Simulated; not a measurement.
# One shape, several levels: C3H4AlF (SMILES C#[C][Al]([CH3])[F])

We compute a comparison of 3 runs (HF/cc-pVDZ, PBE0/cc-pVDZ, wB97M-V/cc-pVDZ) of C3H4AlF. 

The results are computed with an electronic-structure code.

60 further runs of the same task are left out: 60 set aside as unsound or not needed.

## (1) The structure to begin with

The species is C3H4AlF (9 atoms), meant as a singlet with charge 0. As SMILES, `C#[C][Al]([CH3])[F]`. The C4–H8 distance was set to 1.969 Å, away from the relaxed value. At this shape a bond of the SMILES string is far longer than usual.

Bond lengths: C1–C2 1.210 Å, C2–Al3 1.900 Å, Al3–C4 1.931 Å, Al3–F5 1.650 Å, C1–H6 1.067 Å, C4–H7 1.094 Å, C4–H9 1.092 Å. Angles: C1–C2–Al3 177.8°, C2–Al3–C4 124.6°, C2–Al3–F5 116.1°, C4–Al3–F5 119.2°, C2–C1–H6 179.6°, Al3–C4–H7 110.8°, Al3–C4–H9 112.0°, H7–C4–H9 108.1°.

## (2) The energy at HF/cc-pVDZ (run 1)

Input file in.yaml:

```yaml
crystal:
  periodic: [false, false, false]
  atoms:
    - {symbol: C, position_ang: [-0.375022, 3.375962, 0.118927]}
    - {symbol: C, position_ang: [-0.284322, 2.237362, -0.280273]}
    - {symbol: Al, position_ang: [-0.183222, 0.427762, -0.851873]}
    - {symbol: C, position_ang: [-1.028222, -1.056138, 0.048827]}
    - {symbol: F, position_ang: [0.696378, 0.145762, -2.218673]}
    - {symbol: H, position_ang: [-0.450622, 4.382262, 0.465127]}
    - {symbol: H, position_ang: [-1.749422, -1.550838, -0.608873]}
    - {symbol: H, position_ang: [0.298900, -2.419800, 0.555700]}
    - {symbol: H, position_ang: [-1.554422, -0.740038, 0.952027]}
basis:
  gaussian:
    orbitals: cc-pVDZ
accuracy: high
hamiltonian:
  xc: hf
output:
  orbitals: {seedname: orbitals}
```

Command:

```
dft run in.yaml --threads 1 --pin off --max-ram 3480MiB --events-out events.jsonl --progress --plain --runs-dir runs
```

Output:

```text
Warning: RAYON_NUM_THREADS=1 ignored (pool sized by the plan → 1); use --threads N
Functional definition: HF
  name "HF"
  exchange = exact_x
  correlation = 0
2076 factors; integrals over basis functions are off by at most 1.1e-8 eV
mean field evaluation 1: about -12436.9490 eV, gradient 3.8e1 eV
mean field evaluation 2: about -12437.0969 eV, gradient 3.8e1 eV
mean field evaluation 4: about -12440.8579 eV, gradient 3.4e0 eV
mean field evaluation 8: about -12440.9298 eV, gradient 3.4e-1 eV
mean field evaluation 16: about -12440.9307 eV, gradient 2.8e-8 eV
mean field -12440.93069001 eV, -457.1957700923 hartree, gradient 2.8e-8 eV, S^2 0.000000; 0 other end points of the search recorded, 0 dependent functions left out
reference -12440.93069001 eV, -457.1957700923 hartree; 22, 22 occupied and 72, 72 virtual orbitals, 2076 factors
Total energy: -12440.93069001 eV, -457.1957700923 hartree
```

It took 1.6 s on 1 thread of AMD EPYC 9R45 (Zen 5), shared host; peak memory 0.27 GiB.

## (3) A single-point energy at PBE0/cc-pVDZ (run 2)

Input file molecule.yaml:

```yaml
basis:
  gaussian:
    orbitals: cc-pVDZ
crystal:
  periodic: [false, false, false]
  atoms:
    - {symbol: C, position_ang: [-0.375022, 3.375962, 0.118927]}
    - {symbol: C, position_ang: [-0.284322, 2.237362, -0.280273]}
    - {symbol: Al, position_ang: [-0.183222, 0.427762, -0.851873]}
    - {symbol: C, position_ang: [-1.028222, -1.056138, 0.048827]}
    - {symbol: F, position_ang: [0.696378, 0.145762, -2.218673]}
    - {symbol: H, position_ang: [-0.450622, 4.382262, 0.465127]}
    - {symbol: H, position_ang: [-1.749422, -1.550838, -0.608873]}
    - {symbol: H, position_ang: [0.298900, -2.419800, 0.555700]}
    - {symbol: H, position_ang: [-1.554422, -0.740038, 0.952027]}
hamiltonian:
  xc: {name: PBE0}
accuracy: high
output:
  orbitals: {seedname: orbitals}
```

Command:

```
dft run molecule.yaml --threads 1 --pin off --max-ram 3480MiB --events-out events.jsonl --progress --plain --runs-dir runs
```

Output:

```text
Warning: RAYON_NUM_THREADS=1 ignored (pool sized by the plan → 1); use --threads N
Functional definition: PBE0
  name "PBE0"
  parameter a = 0.25
  parameter kappa = 0.804
  parameter beta = 0.06672455060314922
  exchange = (1 - a)*pbe_x(kappa = kappa, mu = beta*pi^2/3) + a*exact_x
  correlation = pbe_c(beta = beta)
2076 factors; integrals over basis functions are off by at most 1.1e-8 eV
mean field evaluation 1: about -12466.7597 eV, gradient 6.4e1 eV
mean field evaluation 2: about -12458.1767 eV, gradient 8.1e1 eV
mean field evaluation 4: about -12477.2445 eV, gradient 6.6e0 eV
mean field evaluation 8: about -12477.5389 eV, gradient 8.5e-1 eV
mean field evaluation 16: about -12477.5411 eV, gradient 1.1e-4 eV
mean field -12477.54110739 eV, -458.5411781154 hartree, gradient 3.3e-8 eV, S^2 0.000000; 0 other end points of the search recorded, 0 dependent functions left out
reference -12477.54111051 eV, -458.5411782302 hartree; 22, 22 occupied and 72, 72 virtual orbitals, 2076 factors
Total energy: -12477.54111051 eV, -458.5411782302 hartree
```

It took 4.2 s on 1 thread of AMD EPYC 9R45 (Zen 5), shared host; peak memory 0.33 GiB.

## (4) A single-point energy at wB97M-V/cc-pVDZ (run 3)

Input file input.yaml:

```yaml
crystal:
  periodic: [false, false, false]
  atoms:
    - {symbol: C, position_ang: [-0.375022, 3.375962, 0.118927]}
    - {symbol: C, position_ang: [-0.284322, 2.237362, -0.280273]}
    - {symbol: Al, position_ang: [-0.183222, 0.427762, -0.851873]}
    - {symbol: C, position_ang: [-1.028222, -1.056138, 0.048827]}
    - {symbol: F, position_ang: [0.696378, 0.145762, -2.218673]}
    - {symbol: H, position_ang: [-0.450622, 4.382262, 0.465127]}
    - {symbol: H, position_ang: [-1.749422, -1.550838, -0.608873]}
    - {symbol: H, position_ang: [0.298900, -2.419800, 0.555700]}
    - {symbol: H, position_ang: [-1.554422, -0.740038, 0.952027]}
basis:
  gaussian: {orbitals: cc-pVDZ}
hamiltonian: {xc: {name: wB97M-V}}
accuracy: high
output: {orbitals: {seedname: orbitals}}
```

Command:

```
dft run input.yaml --threads 1 --pin off --max-ram 3480MiB --events-out events.jsonl --progress --plain --runs-dir runs
```

Output:

```text
Warning: RAYON_NUM_THREADS=1 ignored (pool sized by the plan → 1); use --threads N
Functional definition: wB97M-V
  name "wB97M-V"
  parameter omega = 0.3/bohr
  parameter cx = 0.15
  parameter cx01 = 1.007
  parameter cx10 = 0.259
  parameter css00 = 0.443
  parameter css04 = -1.437
  parameter css10 = -4.535
  parameter css20 = -3.390
  parameter css43 = 4.278
  parameter cos00 = 1.000
  parameter cos10 = 1.358
  parameter cos20 = 2.924
  parameter cos21 = -8.812
  parameter cos60 = -1.390
  parameter cos61 = 9.142
  parameter b = 6.0
  parameter c = 0.01
  gx(w, u) = 1 - cx + cx01*u + cx10*w
  gss(w, u) = css00 + css04*u^4 + css10*w + css20*w^2 + css43*w^4*u^3
  gos(w, u) = cos00 + cos10*w + (cos20 + cos21*u)*w^2 + (cos60 + cos61*u)*w^6
  exchange = spin_sum(e_x_unif_sr(omega)*gx(b97_w, b97_u_x)) + cx*exact_x_sr(omega) + exact_x_lr(omega)
  correlation = spin_sum(e_c_pw_mod_same_spin*gss(b97_w, b97_u_same))
      + integral(e_c_pw_mod_opposite_spin*gos(b97_w_opposite, b97_u_opposite)) + vv10(b, c)
2076 factors; integrals over basis functions are off by at most 1.1e-8 eV
432 factors; integrals over basis functions are off by at most 1.9e-9 eV
mean field evaluation 1: about -12478.7314 eV, gradient 4.9e1 eV
mean field evaluation 2: about -12480.0480 eV, gradient 4.8e1 eV
mean field evaluation 4: about -12484.6617 eV, gradient 1.7e0 eV
mean field evaluation 8: about -12484.7724 eV, gradient 8.9e-2 eV
mean field evaluation 16: about -12484.7725 eV, gradient 1.6e-4 eV
mean field -12484.77245509 eV, -458.8069252420 hartree, gradient 3.5e-8 eV, S^2 0.000000; 0 other end points of the search recorded, 0 dependent functions left out
reference -12484.77246075 eV, -458.8069254499 hartree; 22, 22 occupied and 72, 72 virtual orbitals, 2076 factors
Total energy: -12484.77246075 eV, -458.8069254499 hartree
```

Run time: 42 s. Hardware: 1 thread of AMD EPYC 9R45 (Zen 5), shared host; peak memory 0.63 GiB.

## (5) Overview of the runs

```tsv
run	level	energy (Eh)	HOMO energy (eV)	LUMO energy (eV)	HOMO–LUMO gap (eV)	wall time
1	HF/cc-pVDZ	-457.195770	-10.42	0.88	11.31	1.6 s
2	PBE0/cc-pVDZ	-458.541178	-8.14	-2.41	5.73	4.2 s
3	wB97M-V/cc-pVDZ	-458.806925	-10.20	-0.44	9.76	42 s
```

## (6) Results

| quantity | value |
| --- | --- |
| run 3: total energy | -458.80693 Eh |
| run 3: HOMO energy | -10.20 eV |
| run 3: LUMO energy | -0.44 eV |
| run 3: HOMO–LUMO gap | 9.76 eV |

What this shows: The HOMO–LUMO gap runs from 5.73 eV (PBE0/cc-pVDZ) to 11.31 eV (HF/cc-pVDZ). Exact exchange widens orbital gaps. Totals of different functionals can't be ranked against each other. All runs together took 48 s, the longest 42 s.
